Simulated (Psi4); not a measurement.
# AlF3 (SMILES [F][Al]([F])[F]): BCCD(T)/cc-pVDZ

Aim: the energy change on altering one bond length of AlF3 at BCCD(T)/cc-pVDZ, from 2 runs. 

The results are computed with Psi4 1.11.

1 further run of the same task is left out (set aside as unsound or not needed).

## 1. The system as given

The species is AlF3 (4 atoms), meant as a singlet with charge 0. SMILES: `[F][Al]([F])[F]`. The shape comes from GFN2-xTB, which is rough for such elements, and wasn't checked as a minimum.

Bond lengths: Al1–F2 1.631 Å, Al1–F3 1.631 Å, Al1–F4 1.631 Å. Angles: F2–Al1–F3 120.0°, F2–Al1–F4 120.0°, F3–Al1–F4 120.0°.

## 2. A single-point energy at BCCD(T)/cc-pVDZ

input.in reads:

```
memory 1600 mb

molecule geom {
  0 1
  Al
  F 1 R2
  F 1 R3 2 A3
  F 1 R4 3 A4 2 D4

  R2 = 1.631327
  R3 = 1.631174
  A3 = 119.96691
  R4 = 1.63067
  A4 = 120.01677
  D4 = 179.79592
  no_reorient
  no_com
}

set globals {
  basis cc-pVDZ
  scf_type pk
  freeze_core true
}

energy("bccd(t)")
```

The run is started by

```bash
$ psi4 input.in input.out -n 1
```

input.out:

```text
[...]
  Running in c1 symmetry.
[...]
  Nuclear repulsion =  159.395260148231245
[...]
  Multiplicity = 1
[...]
  Nalpha       = 20
  Nbeta        = 20
[...]
    Number of basis functions: 60
[...]
   @RHF iter   1:  -540.33205971117002   -1.33666e+00   9.79307e-03 ADIIS/DIIS
[...]
   @RHF iter  10:  -540.45485659342512   -1.70530e-12   3.21982e-09 DIIS
[...]
    Orbital Energies [Eh]
    ---------------------
    Doubly Occupied:
       1A    -58.597785     2A    -26.296760     3A    -26.296628
       4A    -26.296602     5A     -5.008579     6A     -3.325128
       7A     -3.324834     8A     -3.324819     9A     -1.590657
      10A     -1.577295    11A     -1.577130    12A     -0.738528
      13A     -0.692735    14A     -0.692666    15A     -0.670827
      16A     -0.657505    17A     -0.657472    18A     -0.649814
      19A     -0.649671    20A     -0.633901
[...]
  @RHF Final Energy:  -540.45485659342512
   => Energetics <=
    Nuclear Repulsion Energy =            159.3952601482312446
    One-Electron Energy =               -1073.1815601937369138
    Two-Electron Energy =                 373.3314434520805776
    Total Energy =                       -540.4548565934251201
[...]
 Multipole Moments:
 ------------------------------------------------------------------------------------
     Multipole            Electronic (a.u.)      Nuclear  (a.u.)        Total (a.u.)
 ------------------------------------------------------------------------------------
 L = 1.  Multiply by 2.5417464519 to convert [e a0] to [Debye]
 Dipole X            :          0.0055999            0.0004691            0.0060690
 Dipole Y            :         -0.0013441           -0.0001067           -0.0014508
 Dipole Z            :         -0.0009656           -0.0000771           -0.0010427
 Magnitude           :                                                    0.0063265
[...]
      * MP2 total energy                      = -541.076771102624093
[...]
      * CCSD total energy                     = -541.079332316513614
[...]
      * CCSD total energy                     = -541.077717552053286
[...]
      * MP2 total energy                      = -541.090947729829736
[...]
      * CCSD total energy                     = -541.077732917780850
[...]
      * CCSD(T) total energy                  = -541.088477970751569
[...]
```

It took 28 s on 1 thread of AMD EPYC 7B13 (Zen 3), shared host; peak memory 0.31 GiB.

## 3. The distorted shape, same level

input.json reads:

```json
{
  "schema_name": "qcschema_input",
  "schema_version": 1,
  "molecule": {
    "schema_name": "qcschema_molecule",
    "schema_version": 2,
    "symbols": ["Al", "F", "F", "F"],
    "geometry": [0.1491712, -0.27008911, 0.00052534, 3.2313901, -0.32073377, 0.0283988, -1.49579382, 2.69473056, -0.03144504, -1.43612005, -2.91253094, 0.01122119],
    "molecular_charge": 0,
    "molecular_multiplicity": 1,
    "fix_com": true,
    "fix_orientation": true
  },
  "driver": "energy",
  "model": {
    "method": "bccd(t)",
    "basis": "cc-pVDZ"
  },
  "keywords": {
    "scf_type": "pk",
    "freeze_core": true
  }
}
```

The run is started by

```bash
$ psi4 --qcschema input.json -n 1 --memory 1600MB
```

stdout:

```text
[...]
  Running in c1 symmetry.
[...]
  Nuclear repulsion =  154.488387437235104
[...]
  Multiplicity = 1
[...]
  Nalpha       = 20
  Nbeta        = 20
[...]
    Number of basis functions: 60
[...]
   @RHF iter   1:  -540.31641188071239   -1.42033e+00   9.90426e-03 ADIIS/DIIS
[...]
   @RHF iter  11:  -540.44584243422526   -5.68434e-13   4.77582e-09 DIIS
[...]
    Orbital Energies [Eh]
    ---------------------
    Doubly Occupied:
       1A    -58.618254     2A    -26.304689     3A    -26.304533
       4A    -26.276102     5A     -5.022785     6A     -3.340346
       7A     -3.340074     8A     -3.337413     9A     -1.593864
      10A     -1.584495    11A     -1.535881    12A     -0.735867
      13A     -0.693494    14A     -0.681758    15A     -0.672172
      16A     -0.656716    17A     -0.653035    18A     -0.640457
      19A     -0.619642    20A     -0.615713
[...]
  @RHF Final Energy:  -540.44584243422526
   => Energetics <=
    Nuclear Repulsion Energy =            154.4883874372351045
    One-Electron Energy =               -1063.4138803886473852
    Two-Electron Energy =                 368.4796505171869967
    Total Energy =                       -540.4458424342252556
[...]
 Multipole Moments:
 ------------------------------------------------------------------------------------
     Multipole            Electronic (a.u.)      Nuclear  (a.u.)        Total (a.u.)
 ------------------------------------------------------------------------------------
 L = 1.  Multiply by 2.5417464519 to convert [e a0] to [Debye]
 Dipole X            :         -4.5324330            4.6345117            0.1020787
 Dipole Y            :          8.1707326           -8.3579658           -0.1872332
 Dipole Z            :         -0.0844328            0.0804040           -0.0040289
 Magnitude           :                                                    0.2132898
[...]
      * MP2 total energy                      = -541.072248367054385
[...]
      * CCSD total energy                     = -541.074097263299223
[...]
      * CCSD total energy                     = -541.072296378063811
[...]
      * MP2 total energy                      = -541.087872637092119
[...]
      * CCSD total energy                     = -541.072315181815043
[...]
      * CCSD(T) total energy                  = -541.083788949847985
[...]
```

The result, in JSON:

```text
{
 "driver": "energy",
 "model": {
  "method": "bccd(t)",
  "basis": "cc-pVDZ"
 },
 "success": true,
 "return_result": -541.083788949848,
 "properties": {
  "calcinfo_nbasis": 60,
  "calcinfo_nmo": 60,
  "calcinfo_nalpha": 20,
  "calcinfo_nbeta": 20,
  "calcinfo_natom": 4,
  "nuclear_repulsion_energy": 154.4883874372351,
  "return_energy": -541.083788949848,
  "scf_one_electron_energy": -1063.4138803886474,
  "scf_two_electron_energy": 368.479650517187,
  "scf_dipole_moment": [0.10207867797000691, -0.18723319654930037, -0.004028870290938347],
  "scf_total_energy": -540.4458424342253,
  "scf_iterations": 11,
  "mp2_same_spin_correlation_energy": -0.17285296905409353,
  "mp2_opposite_spin_correlation_energy": -0.4535529637768654,
  "mp2_singles_energy": -9.549314433420348e-29,
  "mp2_doubles_energy": -0.6264059328309589,
  "mp2_correlation_energy": -0.6264059328309589,
  "mp2_total_energy": -541.0722483670544,
  "ccsd_same_spin_correlation_energy": -0.1504107493286167,
  "ccsd_opposite_spin_correlation_energy": -0.4778440797471761,
  "ccsd_singles_energy": 0.0,
  "ccsd_doubles_energy": -0.6282548290757928,
  "ccsd_correlation_energy": -0.6282548290757928,
  "ccsd_total_energy": -541.0740972632992,
  "ccsd_iterations": 9
 }
}
```

Run time: 29 s. Hardware: 1 thread of AMD EPYC 7B13 (Zen 3), shared host; peak memory 0.29 GiB.

## 4. Summary of results

At BCCD(T)/cc-pVDZ, 8 core orbitals frozen:

| quantity | value |
| --- | --- |
| first shape: total energy | -541.08848 Eh |
| first shape: HOMO energy (Hartree–Fock orbitals) | -17.25 eV |
| first shape: LUMO energy (Hartree–Fock orbitals) | 1.56 eV |
| first shape: HOMO–LUMO gap (Hartree–Fock orbitals) | 18.81 eV |
| first shape: correlation energy (8 core orbitals frozen) | -633.6 mEh |
| distorted shape: total energy | -541.08379 Eh |
| distorted shape: HOMO energy (Hartree–Fock orbitals) | -16.75 eV |
| distorted shape: LUMO energy (Hartree–Fock orbitals) | 1.25 eV |
| distorted shape: HOMO–LUMO gap (Hartree–Fock orbitals) | 18.00 eV |
| distorted shape: correlation energy (8 core orbitals frozen) | -637.9 mEh |
| energy change with the Al1–F3 bond stretched from 1.631 to 1.794 Å | 0.128 eV |

**Reading.** With the Al1–F3 bond stretched from 1.631 to 1.794 Å the energy rises by 0.13 eV (12.3 kJ/mol). The first shape isn't relaxed at this level, so the change isn't measured from a minimum.
